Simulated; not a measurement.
**Al₂Zn: a line through a two-coordinate scan**

How does the energy of Al₂Zn (P-3m1, No. 164; 3 atoms in the cell) vary with c/a of the conventional cell at fixed volume, at shift of Al1 along [0 0 1] = −0.167 Å?

Program: an electronic-structure code. Level of theory: DFT PBEsol, scalar-relativistic, plane waves, PAW. These are calculated values, not measurements.

16 further runs of the same task are left out: 16 set aside as unsound or not needed.

## 1. The starting structure

The structure is trigonal, space group P-3m1 (No. 164). The conventional cell has a = 2.795 Å, b = 2.795 Å, c = 6.915 Å, α = 90.00°, β = 90.00°, γ = 120.00°. Al (site symmetry 3m) has 3 Zn at 2.79 Å and 9 Al at 2.79 to 2.86 Å as nearest neighbours. Zn (site symmetry -3m) is surrounded by 6 Al at 2.79 Å and 6 Zn at 2.79 Å.

Coordinates:

```
CELL_PARAMETERS angstrom
2.79477 0.00000 0.00000
-1.39739 2.42034 0.00000
0.00000 0.00000 6.91483
ATOMIC_POSITIONS crystal
Al 0.33333 0.66667 0.32908
Al 0.66667 0.33333 0.67092
Zn 0.00000 0.00000 0.00000
```

It goes back to an entry of the Materials Project, which need not be the stable form.

This cell was relaxed beforehand with the same method: volume 15.59 Å³/atom, gap on the mesh none (metal).

## 2. The scan

Atoms count from 1 in the order of the input.

The energy is mapped over a free internal coordinate and the cell.

- shift of Al1 along [0 0 1], its symmetry partners moved as symmetry demands (measured in the relaxed cell): 7 values from −0.250 to 0.250 Å
- c/a of the conventional cell at fixed volume: 7 values from 1.979 to 2.969

Nothing else is relaxed (all other coordinates fixed). Energies count from the relaxed crystal. Points are written as (first, second).

## 3. Grid point (−0.167 Å, 1.979)

input.yaml

```yaml
crystal:
  lattice:
    - [3.0105569201, 0.0, 0.0]
    - [-1.5052784601, 2.6072187724, 0.0]
    - [0.0, 0.0, 5.9590963677]
  atoms:
    - { symbol: Al, position: [0.3333333333, 0.6666666667, 0.3049767391] }
    - { symbol: Al, position: [0.6666666667, 0.3333333333, 0.6950232609] }
    - { symbol: Zn, position: [0.0, 0.0, 0.0] }
basis:
  ecutwfc: 520.0
kpoints:
  mp_grid: { grid: [18, 18, 6] }
hamiltonian:
  xc: pbesol
scf:
  occupations: { method: gaussian, width: 0.15 }
output:
  forces: true
  stress: true
  eigenvalues: true
```

Command:

```
> dft run input.yaml --threads 1 --pin off --max-ram 2048MiB --backend cpu --events-out ev --progress --plain --runs-dir out
```

Log, shortened:

```text
Warning: RAYON_NUM_THREADS=1 ignored (pool sized by the plan → 1); use --threads N
[...]
Pseudopotentials: kind: paw
Pseudopotential: Al, paw, valence charge 3, recommended cutoff 420 eV (normal), Al.paw
Pseudopotential: Zn, paw, valence charge 12, recommended cutoff 420 eV (normal), Zn.paw
Functional definition: PBEsol
[...]
Crystal: 3 atoms, lattice volume = 46.774 Å³
Basis set: ecut = 520 eV, 1271 PW (Γ), exchange–correlation on 48×48×90 points (8 copies of the dense FFT grid, shifted against one another)
Bands: 13, of which v1, the nominal top of the filled ones, is band 9 counted from 1 (8 counted from 0)
Symmetry: 12 space group operations
Space group: P-3m1 (ITA 164), of the structure as read, at distance tolerance 3.6e-5 Å
k-points: 202 of 1944
[...]
SCF iter   1: F=—  HF=-4329.627861 eV  |F-HF|=—  |Δ(HF+E_count)|=         —  Δρ=2.98e-3  dr2=6.43e-3  ethr=1.77e-3  ⟨swp⟩=5.0  Hψ=15283  notcnv=0
[...]
SCF iter   6: F=-4329.625190 eV  HF=-4329.625190 eV  |F-HF|=5.54e-9  |Δ(HF+E_count)|=   9.90e-9  Δρ=1.76e-5  dr2=6.75e-8  ethr=5.56e-10  ⟨swp⟩=3.9  Hψ=11902  notcnv=0
[...]
SCF converged after 6 iterations
Free energy (F): -4329.625190 eV
[...]
E sigma→0 (E₀):  -4329.620291 eV
Entropy (-TS):   -0.009797 eV (-3.266 meV/atom)
Fermi energy:    9.299359 eV
[...]
--- Forces (eV/Å), atoms counted from 1 ---
  atom   1  Al     0.00000000    -0.00000000     1.45771926
  atom   2  Al     0.00000000     0.00000000    -1.45771926
  atom   3  Zn     0.00000000     0.00000000     0.00000000
[...]
--- Stress (GPa, compression-positive) ---
        2.725862       0.000000       0.000000
        0.000000       2.725862       0.000000
        0.000000       0.000000       8.604083
  P = ⅓ Tr σ = 4.6853 GPa (46.853 kbar)
--- Band table (eV; the first three rows and the last of 202) ---
  k-point 0: bands = ["-1.9999", "0.7995", "1.2079", "1.2079", "1.3784", "1.3784", "1.9481", "2.8895", "13.7774", "15.3428", "17.8892", "17.8892", "18.5422"]
[...]
```

Wall time 14 s (1 thread of Arm Neoverse N1, shared host); peak memory 0.42 GiB.

That is 109 meV/atom from the zero.

## 4. Point (−0.167 Å, 2.144)

Edit input.yaml of step 3 so:

```diff
@@ -2,5 +2,5 @@
   lattice:
-    - [3.0105569201, 0.0, 0.0]
-    - [-1.5052784601, 2.6072187724, 0.0]
-    - [0.0, 0.0, 5.9590963677]
+    - [2.9313174243, 0.0, 0.0]
+    - [-1.4656587122, 2.538595356, 0.0]
+    - [0.0, 0.0, 6.2856239529]
   atoms:
```

Command:

```
> dft run input.yaml --threads 1 --pin off --max-ram 2048MiB --backend cpu --events-out ev --progress --plain --runs-dir out
```

Log, shortened:

```text
[...]
SCF converged after 6 iterations
Free energy (F): -4329.690410 eV
[...]
E sigma→0 (E₀):  -4329.684593 eV
Entropy (-TS):   -0.011633 eV (-3.878 meV/atom)
Fermi energy:    9.310037 eV
[...]
--- Forces (eV/Å), atoms counted from 1 ---
  atom   1  Al     0.00000000    -0.00000000     1.35110360
  atom   2  Al    -0.00000000     0.00000000    -1.35110360
  atom   3  Zn     0.00000000    -0.00000000     0.00000000
[...]
--- Stress (GPa, compression-positive) ---
        1.733544       0.000000      -0.000000
        0.000000       1.733544       0.000000
       -0.000000       0.000000       6.299725
  P = ⅓ Tr σ = 3.2556 GPa (32.556 kbar)
--- Band table (eV; the first three rows and the last of 202) ---
  k-point 0: bands = ["-2.0067", "0.8132", "1.3161", "1.3161", "1.4551", "1.5126", "1.5126", "2.5930", "12.2481", "13.7924", "19.0003", "19.0003", "19.6812"]
[...]
```

Wall time 14 s (1 thread of Arm Neoverse N1, shared host); peak memory 0.42 GiB.

That is 87 meV/atom from the zero.

## 5. Point (−0.167 Å, 2.309)

Edit input.yaml of step 4 so:

```diff
@@ -2,5 +2,5 @@
   lattice:
-    - [2.9313174243, 0.0, 0.0]
-    - [-1.4656587122, 2.538595356, 0.0]
-    - [0.0, 0.0, 6.2856239529]
+    - [2.8597709237, 0.0, 0.0]
+    - [-1.4298854619, 2.4766342689, 0.0]
+    - [0.0, 0.0, 6.604068994]
   atoms:
```

Command:

```
> dft run input.yaml --threads 1 --pin off --max-ram 2048MiB --backend cpu --events-out ev --progress --plain --runs-dir out
```

Log, shortened:

```text
[...]
SCF converged after 7 iterations
Free energy (F): -4329.747505 eV
[...]
E sigma→0 (E₀):  -4329.741812 eV
Entropy (-TS):   -0.011386 eV (-3.795 meV/atom)
Fermi energy:    9.304492 eV
[...]
--- Forces (eV/Å), atoms counted from 1 ---
  atom   1  Al     0.00000000     0.00000000     1.19993079
  atom   2  Al    -0.00000000    -0.00000000    -1.19993079
  atom   3  Zn     0.00000000    -0.00000000     0.00000000
[...]
--- Stress (GPa, compression-positive) ---
        1.413731       0.000000       0.000000
        0.000000       1.413731       0.000000
        0.000000       0.000000       4.315845
  P = ⅓ Tr σ = 2.3811 GPa (23.811 kbar)
--- Band table (eV; the first three rows and the last of 202) ---
  k-point 0: bands = ["-2.0184", "0.7829", "1.0348", "1.3815", "1.3815", "1.6226", "1.6226", "2.3650", "10.9357", "12.4455", "20.0517", "20.0517", "20.7721"]
[...]
```

It took 15 s on 1 thread of Arm Neoverse N1, shared host; peak memory 0.43 GiB.

That is 68 meV/atom from the zero.

## 6. Grid point (−0.167 Å, 2.474)

Edit input.yaml of step 5 so:

```diff
@@ -2,5 +2,5 @@
   lattice:
-    - [2.8597709237, 0.0, 0.0]
-    - [-1.4298854619, 2.4766342689, 0.0]
-    - [0.0, 0.0, 6.604068994]
+    - [2.7947723337, 0.0, 0.0]
+    - [-1.3973861669, 2.4203438388, 0.0]
+    - [0.0, 0.0, 6.9148254767]
   atoms:
```

Command:

```
> dft run input.yaml --threads 1 --pin off --max-ram 2048MiB --backend cpu --events-out ev --progress --plain --runs-dir out
```

Log, shortened:

```text
[...]
SCF converged after 7 iterations
Free energy (F): -4329.773915 eV
[...]
E sigma→0 (E₀):  -4329.768408 eV
Entropy (-TS):   -0.011015 eV (-3.672 meV/atom)
Fermi energy:    9.258460 eV
[...]
--- Forces (eV/Å), atoms counted from 1 ---
  atom   1  Al    -0.00000000    -0.00000000     1.01080077
  atom   2  Al     0.00000000     0.00000000    -1.01080077
  atom   3  Zn     0.00000000     0.00000000     0.00000000
[...]
--- Stress (GPa, compression-positive) ---
        1.991217       0.000000      -0.000000
        0.000000       1.991217       0.000000
       -0.000000       0.000000       2.935021
  P = ⅓ Tr σ = 2.3058 GPa (23.058 kbar)
--- Band table (eV; the first three rows and the last of 202) ---
  k-point 0: bands = ["-2.0346", "0.6712", "0.7087", "1.4056", "1.4056", "1.7038", "1.7038", "2.1847", "9.8189", "11.2820", "21.0247", "21.0247", "21.7820"]
[...]
```

It took 15 s on 1 thread of Arm Neoverse N1, shared host; peak memory 0.43 GiB.

On the map this point reads 59 meV/atom.

## 7. The run at (−0.167 Å, 2.639)

Edit input.yaml of step 6 so:

```diff
@@ -2,5 +2,5 @@
   lattice:
-    - [2.7947723337, 0.0, 0.0]
-    - [-1.3973861669, 2.4203438388, 0.0]
-    - [0.0, 0.0, 6.9148254767]
+    - [2.7353070353, 0.0, 0.0]
+    - [-1.3676535177, 2.3688453797, 0.0]
+    - [0.0, 0.0, 7.218748797]
   atoms:
```

Command:

```
> dft run input.yaml --threads 1 --pin off --max-ram 2048MiB --backend cpu --events-out ev --progress --plain --runs-dir out
```

Log, shortened:

```text
Warning: RAYON_NUM_THREADS=1 ignored (pool sized by the plan → 1); use --threads N
[...]
[... 4 set-up lines as earlier in the session ...]
[...]
Crystal: 3 atoms, lattice volume = 46.774 Å³
Basis set: ecut = 520 eV, 1227 PW (Γ), exchange–correlation on 48×48×108 points (8 copies of the dense FFT grid, shifted against one another)
Bands: 13, of which v1, the nominal top of the filled ones, is band 9 counted from 1 (8 counted from 0)
[... 2 set-up lines as earlier in the session ...]
k-points: 202 of 1944
[...]
SCF iter   1: F=—  HF=-4329.759092 eV  |F-HF|=—  |Δ(HF+E_count)|=         —  Δρ=2.65e-3  dr2=2.02e-2  ethr=1.77e-3  ⟨swp⟩=5.3  Hψ=15787  notcnv=0
[...]
SCF iter   7: F=-4329.755201 eV  HF=-4329.755201 eV  |F-HF|=2.96e-9  |Δ(HF+E_count)|=   1.22e-7  Δρ=1.68e-6  dr2=3.37e-9  ethr=5.56e-10  ⟨swp⟩=5.6  Hψ=13056  notcnv=0
[...]
SCF converged after 7 iterations
Free energy (F): -4329.755201 eV
[...]
E sigma→0 (E₀):  -4329.748874 eV
Entropy (-TS):   -0.012653 eV (-4.218 meV/atom)
Fermi energy:    9.209671 eV
[...]
--- Forces (eV/Å), atoms counted from 1 ---
  atom   1  Al     0.00000000     0.00000000     0.81498051
  atom   2  Al    -0.00000000    -0.00000000    -0.81498051
  atom   3  Zn     0.00000000     0.00000000     0.00000000
[...]
--- Stress (GPa, compression-positive) ---
        3.983756       0.000000      -0.000000
        0.000000       3.983756      -0.000000
       -0.000000      -0.000000       0.549200
  P = ⅓ Tr σ = 2.8389 GPa (28.389 kbar)
--- Band table (eV; the first three rows and the last of 202) ---
  k-point 0: bands = ["-2.0562", "0.3513", "0.5918", "1.3928", "1.3928", "1.7542", "1.7542", "2.0339", "8.8680", "10.2765", "21.8439", "21.9014", "21.9014"]
[...]
```

It took 16 s on 1 thread of Arm Neoverse N1, shared host; peak memory 0.43 GiB.

That is 65 meV/atom from the zero.

## 8. Point (−0.167 Å, 2.804)

Edit input.yaml of step 7 so:

```diff
@@ -2,5 +2,5 @@
   lattice:
-    - [2.7353070353, 0.0, 0.0]
-    - [-1.3676535177, 2.3688453797, 0.0]
-    - [0.0, 0.0, 7.218748797]
+    - [2.6805682273, 0.0, 0.0]
+    - [-1.3402841137, 2.3214401814, 0.0]
+    - [0.0, 0.0, 7.5165813661]
   atoms:
```

Command:

```
> dft run input.yaml --threads 1 --pin off --max-ram 2048MiB --backend cpu --events-out ev --progress --plain --runs-dir out
```

Log, shortened:

```text
Warning: RAYON_NUM_THREADS=1 ignored (pool sized by the plan → 1); use --threads N
[...]
[... 4 set-up lines as earlier in the session ...]
[...]
Crystal: 3 atoms, lattice volume = 46.774 Å³
Basis set: ecut = 520 eV, 1239 PW (Γ), exchange–correlation on 40×40×120 points (8 copies of the dense FFT grid, shifted against one another)
Bands: 13, of which v1, the nominal top of the filled ones, is band 9 counted from 1 (8 counted from 0)
[... 2 set-up lines as earlier in the session ...]
k-points: 202 of 1944
[...]
SCF iter   1: F=—  HF=-4329.692787 eV  |F-HF|=—  |Δ(HF+E_count)|=         —  Δρ=2.53e-3  dr2=1.43e-2  ethr=1.77e-3  ⟨swp⟩=5.5  Hψ=16270  notcnv=0
[...]
SCF iter   7: F=-4329.689871 eV  HF=-4329.689871 eV  |F-HF|=1.88e-9  |Δ(HF+E_count)|=   1.05e-7  Δρ=2.75e-6  dr2=3.98e-9  ethr=5.56e-10  ⟨swp⟩=6.2  Hψ=14109  notcnv=0
[...]
SCF converged after 7 iterations
Free energy (F): -4329.689871 eV
[...]
E sigma→0 (E₀):  -4329.682067 eV
Entropy (-TS):   -0.015607 eV (-5.202 meV/atom)
Fermi energy:    9.224467 eV
[...]
--- Forces (eV/Å), atoms counted from 1 ---
  atom   1  Al     0.00000000    -0.00000000     0.60089901
  atom   2  Al    -0.00000000     0.00000000    -0.60089901
  atom   3  Zn     0.00000000    -0.00000000     0.00000000
[...]
--- Stress (GPa, compression-positive) ---
        6.697253       0.000000       0.000000
        0.000000       6.697253      -0.000000
        0.000000      -0.000000      -1.327710
  P = ⅓ Tr σ = 4.0223 GPa (40.223 kbar)
--- Band table (eV; the first three rows and the last of 202) ---
  k-point 0: bands = ["-2.0819", "0.0644", "0.4464", "1.3603", "1.3603", "1.7888", "1.7888", "1.9030", "8.0573", "9.4065", "20.2624", "20.9827", "22.6724"]
[...]
```

Wall time 16 s (1 thread of Arm Neoverse N1, shared host); peak memory 0.42 GiB.

On the map this point reads 87 meV/atom.

## 9. A run with other settings

Edit input.yaml of step 8 so:

```diff
@@ -6,3 +6,3 @@
   atoms:
-    - { symbol: Al, position: [0.3333333333, 0.6666666667, 0.3049767391] }
+    - { symbol: Al, position: [0.3333333333, 0.6666666667, 0.3049767391], spin: 2.0 }
     - { symbol: Al, position: [0.6666666667, 0.3333333333, 0.6950232609] }
@@ -17,5 +17,6 @@
   occupations: { method: gaussian, width: 0.15 }
+  max_iter: 60
 output:
   forces: true
+  eigenvalues: true
   stress: true
-  eigenvalues: true
```

Command:

```
> dft run input.yaml --threads 1 --pin off --max-ram 2048MiB --backend cpu --events-out ev --progress --plain --runs-dir out
```

Log:

```text
Error: inconsistent input (magnetization.spin_polarized): false but per-atom `spin:`, `per_species`, `initial_magnetization`, `magnetic_field`, or `spin_locking` is set
```

Run time: 0.03 s. Hardware: 1 thread of Arm Neoverse N1, shared host; peak memory 0.03 GiB.

## 10. What went wrong

The run ended at the input check. The line that matters: «inconsistent input (magnetization.spin_polarized): false but per-atom `spin:`, `per_species`, `initial_magnetization`, `magnetic_field`, or `spin_locking` is set»

Starting moments are given, but spin polarisation is off.

Fix: make the spin settings agree.

## 11. Grid point (−0.167 Å, 2.969)

Edit input.yaml of step 8 so:

```diff
@@ -2,5 +2,5 @@
   lattice:
-    - [2.6805682273, 0.0, 0.0]
-    - [-1.3402841137, 2.3214401814, 0.0]
-    - [0.0, 0.0, 7.5165813661]
+    - [2.62999324, 0.0, 0.0]
+    - [-1.31499662, 2.2776409576, 0.0]
+    - [0.0, 0.0, 7.8084499296]
   atoms:
```

Command:

```
> dft run input.yaml --threads 1 --pin off --max-ram 2048MiB --backend cpu --events-out ev --progress --plain --runs-dir out
```

Log, shortened:

```text
Warning: RAYON_NUM_THREADS=1 ignored (pool sized by the plan → 1); use --threads N
[...]
[... 4 set-up lines as earlier in the session ...]
[...]
Crystal: 3 atoms, lattice volume = 46.774 Å³
Basis set: ecut = 520 eV, 1253 PW (Γ), exchange–correlation on 40×40×120 points (8 copies of the dense FFT grid, shifted against one another)
Bands: 13, of which v1, the nominal top of the filled ones, is band 9 counted from 1 (8 counted from 0)
[... 2 set-up lines as earlier in the session ...]
k-points: 202 of 1944
[...]
SCF iter   1: F=—  HF=-4329.577015 eV  |F-HF|=—  |Δ(HF+E_count)|=         —  Δρ=2.37e-3  dr2=8.59e-3  ethr=1.77e-3  ⟨swp⟩=5.4  Hψ=15946  notcnv=0
[...]
SCF iter   7: F=-4329.575309 eV  HF=-4329.575309 eV  |F-HF|=7.63e-9  |Δ(HF+E_count)|=   4.15e-8  Δρ=5.32e-6  dr2=6.53e-9  ethr=5.56e-10  ⟨swp⟩=5.4  Hψ=11528  notcnv=0
[...]
SCF converged after 7 iterations
Free energy (F): -4329.575309 eV
[...]
E sigma→0 (E₀):  -4329.568849 eV
Entropy (-TS):   -0.012920 eV (-4.307 meV/atom)
Fermi energy:    9.215805 eV
[...]
--- Forces (eV/Å), atoms counted from 1 ---
  atom   1  Al    -0.00000000    -0.00000000     0.46067437
  atom   2  Al     0.00000000     0.00000000    -0.46067437
  atom   3  Zn     0.00000000     0.00000000     0.00000000
[...]
--- Stress (GPa, compression-positive) ---
       10.339163      -0.000000       0.000000
       -0.000000      10.339163      -0.000000
        0.000000      -0.000000      -2.845164
  P = ⅓ Tr σ = 5.9444 GPa (59.444 kbar)
--- Band table (eV; the first three rows and the last of 202) ---
  k-point 0: bands = ["-2.1156", "-0.1999", "0.2746", "1.3095", "1.3095", "1.7860", "1.8068", "1.8068", "7.3654", "8.6558", "18.7231", "19.6823", "23.3408"]
[...]
```

Wall time 15 s (1 thread of Arm Neoverse N1, shared host); peak memory 0.42 GiB.

That is 125 meV/atom from the zero.

## 12. What came out

```
c/a of the conventional cell at fixed volume  step  energy (meV/atom)  slope (meV/atom per unit)  pressure (GPa)  largest force on an atom (eV/Å)
                                       1.979     3                109                       −193            4.68                             1.46
                                       2.144     4                 87                       −138            3.26                             1.35
                                       2.309     5                 68                        −82            2.38                             1.20
                                       2.474     6                 59                        −25            2.31                             1.01
                                       2.639     7                 65                         84            2.84                             0.81
                                       2.804     8                 87                        186            4.02                             0.60
                                       2.969    11                125                        288            5.94                             0.46
```

Energies count from the relaxed crystal. Slopes come from the forces (and the stress, where the cell changes), not from differences of energies.

```tsv
run	outcome
step 9, run with starting moments (against step 8)	refused
```

The lowest point of the line is at 2.474, 59 meV/atom from the zero. A fit to energies and slopes at the lowest point and its two neighbours puts the minimum at 2.5088, with a curvature of about 800 meV/atom per (unit)². The highest point computed, at 2.969, lies 66 meV/atom above the lowest. This is one cut through a surface in two coordinates; the map's lowest point lies off it. With the other coordinates free, the energies away from the reference would be the same or lower.
